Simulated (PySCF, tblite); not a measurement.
**C₄H₁₀B₂F₂Si: geometry, infrared bands and NMR shifts**

Wanted: the infrared bands and NMR shifts of C₄H₁₀B₂F₂Si (`B/C(=C/C)C[SiH2]B(F)F`), by calculation.

Computed with tblite 0.8.0 and PySCF 2.14.0, with density-fitted response routines of our own, on a single molecule in the gas phase. Atoms are numbered from 0 throughout.

### Step 1. Starting geometry

19 atoms, charge 0, multiplicity 1; geometry from: force field or distance geometry start.

Bonds of the start (Å): B0–C1 1.57, C1–C2 1.35, C2–C3 1.50, C1–C4 1.51, C4–Si5 1.87, Si5–B6 1.94, B6–F7 1.45, B6–F8 1.44, B0–H9 1.17, B0–H10 1.19, C2–H11 1.10, C3–H12 1.12, C3–H13 1.12, C3–H14 1.10, C4–H15 1.11, C4–H16 1.11, Si5–H17 1.47, Si5–H18 1.47.

### Step 2. Relaxing the molecule with GFN2-xTB

The job: settings as JSON, then the geometry in Å.

```
{"job": {"kind": "relax", "xc": "GFN2-xTB", "basis": "xTB"}, "charge": 0, "multiplicity": 1}
B     -0.767100     2.004000     0.480500
C     -0.734100     0.613400    -0.257700
C     -1.796300    -0.207700    -0.161800
C     -1.883000    -1.547300    -0.826600
C      0.537900     0.219300    -0.970800
Si     1.718800    -0.691000     0.154700
B      2.394500     0.505200     1.530200
F      2.151000     0.214000     2.930100
F      3.102500     1.704300     1.164700
H      0.155900     2.726400     0.451100
H     -1.740600     2.343100     1.077800
H     -2.684600     0.114700     0.396800
H     -2.857400    -2.032200    -0.559000
H     -1.060400    -2.210000    -0.455400
H     -1.821300    -1.441900    -1.919300
H      1.051700     1.127100    -1.352800
H      0.320700    -0.415700    -1.853700
H      1.043100    -1.834300     0.791600
H      2.858800    -1.182300    -0.628000
```

The run is started by

```console
$ OMP_NUM_THREADS=1 python probes_run.py task.json out
```

One launch serves the whole session: the jobs run in the order shown.

The program printed:

```text
step      E/eV     max force
  0    -744.08646    3.527
  1    -744.53067    2.210
  2    -744.67326    2.204
  3    -744.73147    0.833
  4    -744.77323    0.424
  5    -744.78712    0.435
  6    -744.79637    0.300
  7    -744.80146    0.197
  8    -744.80640    0.269
  9    -744.81026    0.286
 10    -744.81291    0.187
 11    -744.81436    0.096
 12    -744.81527    0.092
 13    -744.81601    0.081
 14    -744.81656    0.067
 15    -744.81688    0.064
 16    -744.81715    0.059
 17    -744.81750    0.055
 18    -744.81790    0.066
 19    -744.81827    0.052
 20    -744.81861    0.051
 21    -744.81900    0.058
 22    -744.81944    0.066
 23    -744.81984    0.050
 24    -744.82016    0.053
 25    -744.82048    0.055
 26    -744.82092    0.071
 27    -744.82147    0.079
 28    -744.82204    0.055
 29    -744.82253    0.053
 30    -744.82302    0.059
 31    -744.82356    0.070
 32    -744.82410    0.059
 33    -744.82455    0.060
 34    -744.82498    0.059
 35    -744.82553    0.076
 36    -744.82624    0.097
 37    -744.82709    0.081
 38    -744.82804    0.087
 39    -744.82916    0.088
 40    -744.83059    0.113
 41    -744.83226    0.129
 42    -744.83373    0.082
 43    -744.83487    0.068
 44    -744.83576    0.065
 45    -744.83514    0.235
 46    -744.83689    0.089
 47    -744.83731    0.056
 48    -744.83845    0.070
 49    -744.83895    0.082
 50    -744.83969    0.058
 51    -744.84005    0.046
 52    -744.84027    0.033
 53    -744.84040    0.024
 54    -744.84050    0.021
 55    -744.84056    0.018
 56    -744.84062    0.017
 57    -744.84069    0.025
 58    -744.84078    0.023
 59    -744.84086    0.023
 60    -744.84093    0.020
 61    -744.84100    0.020
 62    -744.84110    0.024
 63    -744.84121    0.024
 64    -744.84131    0.024
 65    -744.84139    0.021
 66    -744.84146    0.015
 67    -744.84152    0.017
 68    -744.84157    0.016
 69    -744.84161    0.016
 70    -744.84165    0.019
 71    -744.84170    0.018
 72    -744.84175    0.017
 73    -744.84180    0.016
 74    -744.84184    0.016
 75    -744.84190    0.021
 76    -744.84200    0.027
 77    -744.84214    0.030
 78    -744.84229    0.030
 79    -744.84242    0.025
 80    -744.84252    0.032
 81    -744.84264    0.033
 82    -744.84279    0.027
 83    -744.84290    0.018
 84    -744.84295    0.012
 85    -744.84296    0.010
 86    -744.84298    0.011
 87    -744.84301    0.014
 88    -744.84304    0.014
 89    -744.84307    0.011
 90    -744.84309    0.012
 91    -744.84312    0.015
 92    -744.84315    0.019
 93    -744.84322    0.022
 94    -744.84330    0.022
 95    -744.84336    0.016
 96    -744.84340    0.012
 97    -744.84343    0.012
 98    -744.84347    0.015
 99    -744.84350    0.015
100    -744.84354    0.013
101    -744.84357    0.014
102    -744.84361    0.017
103    -744.84367    0.019
104    -744.84373    0.016
105    -744.84380    0.017
106    -744.84384    0.017
107    -744.84388    0.016
108    -744.84392    0.017
109    -744.84396    0.017
110    -744.84401    0.014
111    -744.84405    0.016
112    -744.84410    0.017
113    -744.84415    0.021
114    -744.84422    0.023
115    -744.84429    0.027
116    -744.84436    0.024
117    -744.84445    0.021
118    -744.84457    0.032
119    -744.84473    0.041
120    -744.84491    0.047
121    -744.84505    0.045
122    -744.84514    0.026
123    -744.84520    0.029
124    -744.84527    0.023
125    -744.84535    0.028
126    -744.84540    0.021
127    -744.84543    0.019
128    -744.84546    0.014
129    -744.84548    0.012
130    -744.84549    0.014
131    -744.84552    0.010
132    -744.84554    0.010
```

The steps of the relaxation: (not every step is listed)

```csv
step,energy from step 0 (eV),largest force (eV/Å)
0,0.0000,3.5272
1,-0.4442,2.2099
2,-0.5868,2.2036
3,-0.6450,0.8329
4,-0.6868,0.4239
5,-0.7007,0.4351
6,-0.7099,0.3002
7,-0.7150,0.1971
8,-0.7199,0.2693
19,-0.7318,0.0517
30,-0.7366,0.0589
41,-0.7458,0.1295
52,-0.7538,0.0333
63,-0.7548,0.0242
74,-0.7554,0.0160
85,-0.7565,0.0099
96,-0.7569,0.0117
107,-0.7574,0.0164
118,-0.7581,0.0315
127,-0.7590,0.0191
128,-0.7590,0.0139
129,-0.7590,0.0122
130,-0.7590,0.0144
131,-0.7591,0.0102
132,-0.7591,0.0100
```

Close pairs (by a distance rule), those that changed most:

```csv
bond,before (Å),after (Å),change (Å)
B6–F7,1.450,1.323,-0.128
B6–F8,1.440,1.321,-0.118
C4–Si5,1.868,1.917,+0.049
Si5–B6,1.944,1.981,+0.037
B0–C1,1.575,1.539,-0.036
C3–H12,1.121,1.087,-0.034
C3–H13,1.120,1.089,-0.031
B0–H10,1.191,1.169,-0.023
```

The end geometry stands in the next job.

### Step 3. Harmonic vibrations with GFN2-xTB

The job: settings as JSON, then the geometry in Å.

```
{"job": {"kind": "ir", "xc": "GFN2-xTB", "basis": "xTB"}, "charge": 0, "multiplicity": 1}
B     -0.576568     1.932028     0.503035
C     -0.671845     0.592705    -0.248711
C     -1.764917    -0.186482    -0.134056
C     -1.953668    -1.528881    -0.759275
C      0.510960     0.134049    -1.060199
Si     1.842428    -0.635766     0.084945
B      2.163956     0.591514     1.606566
F      1.450599     0.565455     2.720014
F      3.105606     1.517297     1.650711
H      0.416652     2.555015     0.469018
H     -1.492140     2.342324     1.102501
H     -2.595602     0.178152     0.454293
H     -2.841074    -2.018330    -0.367059
H     -1.088544    -2.165809    -0.580396
H     -2.069753    -1.428495    -1.840079
H      0.954295     0.995373    -1.562455
H      0.218488    -0.575892    -1.832211
H      1.355387    -1.952464     0.534312
H      3.025937    -0.902542    -0.748416
```

The program printed:

```text
mode    cm-1     km/mol
  1      23.6      0.09
  2      45.5      0.01
  3      63.9      0.10
  4      82.7      0.89
  5      86.5      1.36
  6     154.2      4.34
  7     181.5      0.02
  8     189.8      2.59
  9     263.9      1.90
 10     273.7      0.20
 11     350.6      8.07
 12     358.6     25.67
 13     414.6     45.31
 14     446.6     35.29
 15     496.6     21.46
 16     516.7      1.61
 17     575.0      5.06
 18     586.3      3.90
 19     666.0     51.95
 20     719.8    161.32
 21     791.8     69.26
 22     793.4     68.71
 23     806.9    206.91
 24     824.4    131.74
 25     838.2     41.77
 26     841.5     10.62
 27    1014.7      3.90
 28    1030.2      5.71
 29    1082.9      8.61
 30    1125.1     15.22
 31    1165.6     15.15
 32    1187.0     25.40
 33    1212.1    246.10
 34    1224.9    231.29
 35    1257.1    102.92
 36    1315.7     24.29
 37    1396.2     12.12
 38    1461.1      1.70
 39    1476.3      5.21
 40    1489.8      2.62
 41    1627.2    113.50
 42    2188.0    384.87
 43    2210.9    267.82
 44    2615.0    145.51
 45    2664.3    141.37
 46    2973.4     24.95
 47    2979.9     18.79
 48    3001.1     18.35
 49    3016.1     17.15
 50    3046.6     19.45
 51    3066.1     45.83
```

Which atoms move in the most intense modes:

```csv
cm⁻¹,km/mol,atoms
720,161.3,"C4 25 %, Si5 22 %, H11 14 %"
807,206.9,"H18 23 %, H17 22 %, H9 11 %"
1212,246.1,"B6 70 %, F7 25 %"
1225,231.3,"B6 68 %, F8 25 %"
2188,384.9,H17 89 %
2211,267.8,H18 90 %
2615,145.5,H9 85 %
2664,141.4,H10 83 %
```

### Step 4. Shielding tensors: PBE0/pcSseg-1

The job, as its differences from that of step 3:

```diff
@@ -1,2 +1,2 @@
-{"job": {"kind": "ir", "xc": "GFN2-xTB", "basis": "xTB"}, "charge": 0, "multiplicity": 1}
+{"job": {"kind": "nmr", "xc": "PBE0", "basis": "pcSseg-1"}, "charge": 0, "multiplicity": 1}
 B     -0.576568     1.932028     0.503035
```

Method: GIAO PBE0/pcSseg-1 NMR shielding, non-relativistic, gas phase.

The program printed:

```text
coarse grid: 16512 points
cycle   1  E = -696.6147729869  dE =  7.900e-01  |g| = 6.891e-01  |ddm| = 3.838e+00
cycle   2  E = -696.5442696370  dE =  7.050e-02  |g| = 9.777e-01  |ddm| = 1.060e+00
cycle   3  E = -696.7062008795  dE = -1.619e-01  |g| = 6.359e-02  |ddm| = 6.251e-01
cycle   4  E = -696.7068780778  dE = -6.772e-04  |g| = 3.232e-02  |ddm| = 7.579e-02
cycle   5  E = -696.7070943101  dE = -2.162e-04  |g| = 1.420e-02  |ddm| = 3.788e-02
cycle   6  E = -696.7071493628  dE = -5.505e-05  |g| = 3.259e-03  |ddm| = 1.500e-02
cycle   7  E = -696.7071518819  dE = -2.519e-06  |g| = 7.516e-04  |ddm| = 3.515e-03
final grid: 156104 points
cycle   8  E = -696.7681389718  dE = -9.225e-05  |g| = 8.448e-03  |ddm| = 4.067e-02
cycle   9  E = -696.7681321300  dE =  6.842e-06  |g| = 9.838e-03  |ddm| = 1.714e-02
cycle  10  E = -696.7681575561  dE = -2.543e-05  |g| = 9.305e-04  |ddm| = 9.681e-03
cycle  11  E = -696.7681577841  dE = -2.280e-07  |g| = 2.471e-04  |ddm| = 1.183e-03
cycle  12  E = -696.7681577985  dE = -1.441e-08  |g| = 9.403e-05  |ddm| = 2.896e-04
cycle  13  E = -696.7681578001  dE = -1.667e-09  |g| = 4.039e-05  |ddm| = 1.021e-04
cycle  14  E = -696.7681578006  dE = -4.084e-10  |g| = 8.574e-06  |ddm| = 3.948e-05
converged SCF energy = -696.7681578006

GIAO shielding tensors (ppm)
atom      isotropic    diamagn.    paramagn.     s11        s22        s33       span
  0 B       27.868     196.262    -168.394    -17.628    -16.931    118.164    135.792
  1 C       28.788     261.332    -232.543    -81.519     -7.531    175.415    256.933
  2 C       16.156     255.842    -239.686    -94.231     -1.712    144.411    238.642
  3 C      168.204     250.453     -82.248    152.822    171.538    180.254     27.432
  4 C      167.764     253.092     -85.328    156.249    161.884    185.160     28.911
  5 Si     438.084     881.632    -443.548    420.052    432.430    461.769     41.717
  6 B       69.965     196.929    -126.965     39.700     83.530     86.664     46.964
  7 F      187.912     469.285    -281.373    -31.378    252.981    342.132    373.511
  8 F      191.753     465.575    -273.822    -24.618    259.776    340.102    364.720
  9 H       24.880      32.482      -7.602     17.481     27.107     30.053     12.572
 10 H       25.057      31.924      -6.867     19.589     27.526     28.058      8.469
 11 H       24.459      33.727      -9.268     22.372     23.265     27.742      5.370
 12 H       29.552      28.558       0.994     25.561     27.609     35.487      9.926
 13 H       29.600      32.086      -2.487     24.718     30.407     33.674      8.955
 14 H       29.551      29.503       0.048     25.377     27.953     35.324      9.947
 15 H       29.419      32.369      -2.949     26.175     26.591     35.493      9.318
 16 H       29.516      33.449      -3.934     25.007     29.425     34.115      9.108
 17 H       28.033      30.070      -2.037     24.308     27.180     32.611      8.303
 18 H       27.770      28.907      -1.137     24.365     25.288     33.657      9.292
```

It took 50 s on 1 thread of Arm Neoverse V1, shared host; peak memory 0.95 GiB.

Shifts follow as δ = σ(reference) − σ, with reference shieldings (ppm) from runs at the same level and on the same kind of geometry: 1H TMS 31.72, 13C TMS 186.9, 29Si TMS 349.2, 19F CFCl3 170.9, 11B BF3·OEt2 100.1. The references are single molecules in the gas phase, so shifts against H2O, NH3, PH3, H3PO4 or CFCl3 are not on the usual liquid scales and can be off by tens of ppm. Atoms listed in one row are averaged.

```csv
atoms,environment,σ (ppm),δ (ppm),δ scaled to CDCl3
C2,alkene CH,16.2,170.8,164.8
C1,fully substituted alkene carbon,28.8,158.1,152.4
C4,allylic sp3 CH2 bonded to Si,167.8,19.2,16.8
C3,allylic methyl carbon,168.2,18.7,16.4
H11,hydrogen on an alkene CH,24.46,7.26,6.95
"H9, H10",hydrogen on a boron bonded to C,24.97,6.75,–
"H17, H18","hydrogen on a silicon bonded to C, B",27.90,3.82,–
"H15, H16",hydrogen on an allylic sp3 CH2 bonded to Si,29.47,2.25,2.23
"H12, H13, H14",hydrogen on an allylic methyl carbon,29.57,2.15,2.13
B0,"boron bonded to C, 2 H",27.9,72.2,–
B6,"boron bonded to 2 F, Si",70.0,30.1,–
Si5,"silicon bonded to C, B, 2 H",438.1,-88.9,–
"F7, F8",fluorine bonded to B,189.8,-18.9,–
```

The scaled column applies a straight-line fit of computed shieldings to shifts measured in CDCl3, and one for carbons that bear F (root-mean-square error 0.16 ppm for H, 1.9 ppm for C).

The run also stored atomic charges by several schemes (e):

```csv
atoms,Mulliken,IAO,Hirshfeld,ESP fit
B0,0.17,-0.02,0.11,0.22
C1,-0.44,-0.13,-0.08,-0.23
C2,-0.14,-0.06,0.00,0.07
C3,-0.22,-0.44,-0.11,-0.44
C4,-0.44,-0.51,-0.15,-0.26
Si5,0.40,0.56,0.27,0.06
B6,0.52,0.48,0.22,0.62
"F7, F8",-0.28,-0.30,-0.14,-0.28
```

Mayer bond orders: B0–C1 1.04, C1–C2 1.78, C2–C3 1.07, C1–C4 1.04, C4–Si5 0.91, Si5–B6 0.94, B6–F7 1.09, B6–F8 1.11.

The fields below are evaluated on a grid from the run's orbitals.

Frontier orbitals at PBE0/pcSseg-1, with the share of their density that lies nearest to each atom:

```csv
orbital,energy (eV),lies on
HOMO,-7.39,"C1, C2 about 27 % each; C4 10 %; Si5 7 %"
LUMO,-2.03,"B0 35 %; C2 21 %; H9, H10 about 8 % each"
```

ELF in a plane through or near 5 of the atoms.

Ten even steps from '0' (0.00) to '9' (1.00):
```
0000000000000000000000000000
0000000000000000000000000000
0000000000002430000000000000
0000000000049998100000000000
0000000000169999100000000000
0000000001249996015300000000
0000000002422540189820000000
0000121000322652489710000000
0001476200014767545300000000
0003787722200468739644100000
0003787449843211142555100000
0001342279121510078653000000
0000000143771410189621000000
0000000147212510047300000000
0000000389853310000000000000
0000000278730000000000000000
0000000013200000000000000000
0000000000000000000000000000
0000000000000000000000000000
0000000000000000000000000000
```
The map spans 12.8 Å across and 11.2 Å up, centred on the molecule. Atoms in the plane (x, y in Å): C2 (1.6, 0.8), C3 (2.5, -0.4), Si5 (-1.3, -1.4), F8 (-3.8, 0.1), H10 (-0.1, 3.0).

On the surface of density 0.002 e/bohr³ the electrostatic potential runs from -0.79 V near F8 to 1.44 V near B6.

### Step 5. What came out

| quantity | value |
| --- | --- |
| strongest single infrared mode (GFN2-xTB) | 2188 cm⁻¹, 385 km/mol |
| zero-point energy (GFN2-xTB) | 83.2 kcal/mol |
| 13C shifts against TMS (PBE0/pcSseg-1) | 170.8, 158.1, 19.2, 18.7 ppm |
| 1H shifts against TMS (PBE0/pcSseg-1, means over atoms taken as alike) | 7.26, 6.75, 3.82, 2.25, 2.15 ppm |
| 11B shifts against BF3·OEt2 (PBE0/pcSseg-1) | 72.2, 30.1 ppm |
| 29Si shifts against TMS (PBE0/pcSseg-1) | -88.9 ppm |
| 19F shifts against CFCl3 (PBE0/pcSseg-1, means over atoms taken as alike) | -18.9 ppm |
| surface potential, least and greatest | -0.79 V and 1.44 V |

The optimisation took 132 steps and gained 0.759 eV; among the close pairs (by a distance rule), B6–F7 changed most, from 1.450 to 1.323 Å. All 51 modes are real, so the xTB geometry is a minimum. The strongest single mode, at 2188 cm⁻¹, moves mainly H17. Unscaled tight-binding wavenumbers are off by several per cent, some by more. Its intensities can rank the bands wrongly. H11 (hydrogen on an alkene CH) lies farthest downfield among hydrogen, at 7.26 ppm; olefinic region. At PBE0/pcSseg-1: Shielding is most anisotropic at F7, F8 (span 369 ppm, paramagnetic term -278 ppm). At PBE0/pcSseg-1, counted by nearest atom on the grid, the HOMO lies on C1, C2 about 27 % each; C4 10 %, the LUMO on B0 35 %; C2 21 %.
